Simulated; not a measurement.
Working through a single point in a Gaussian basis of C2H5BBrF, SMILES BCC(F)Br

Program: the DFT code, driven from Python.

Input file `c2h5bbrf.xyz`:
```text
10

B    -1.44870    0.18290   -0.21420
C    -0.07060   -0.45350   -0.41060
C     0.96200    0.24420    0.42920
F     0.77290    0.11470    1.78470
Br    2.73230   -0.55650    0.08670
H    -2.01540    0.25900    0.83440
H    -2.02380    0.70770   -1.15010
H     0.25650   -0.36980   -1.48810
H    -0.13500   -1.50440   -0.08150
H     1.05280    1.32460    0.21250
```

Run as a notebook:

**Cell 1**
```python
import warnings

import dft as az
```

**Cell 2**
```python
warnings.simplefilter('ignore', az.DeckWarning)
```

**Cell 3**
```python
system = az.Crystal.molecule_from_extxyz('c2h5bbrf.xyz')
```

**Cell 4**
```python
setup = (
    system.calculation()
    .basis(gaussian='cc-pVDZ')
    .functional(az.LibraryFunctional('wB97X-V'))
)
r = setup.session().plan(threads=1).execute().report
```

**Cell 5**
```python
print(f'E = {r["free_energy_ev"]:.6f} eV = {r["free_energy_ev"] / 27.211386246:.7f} Ha')
print('converged:', r['converged'], ' doubts:', r['published_state_doubts'] or 'none')
```
Output:
```text
E = -75585.525429 eV = -2777.7168258 Ha
converged: True  doubts: none
```

Caveats:
- Total energies depend on the basis set; only differences at equal settings carry meaning.
- The geometry is a force-field or estimated start, not a minimum of this method, and the basis set is short of its limit.
- Timing: 20 s on 1 thread of Arm Neoverse V1 (shared host), peak memory 0.38 GiB.

(Lines on the test bed's own set-up are left out of the output.)
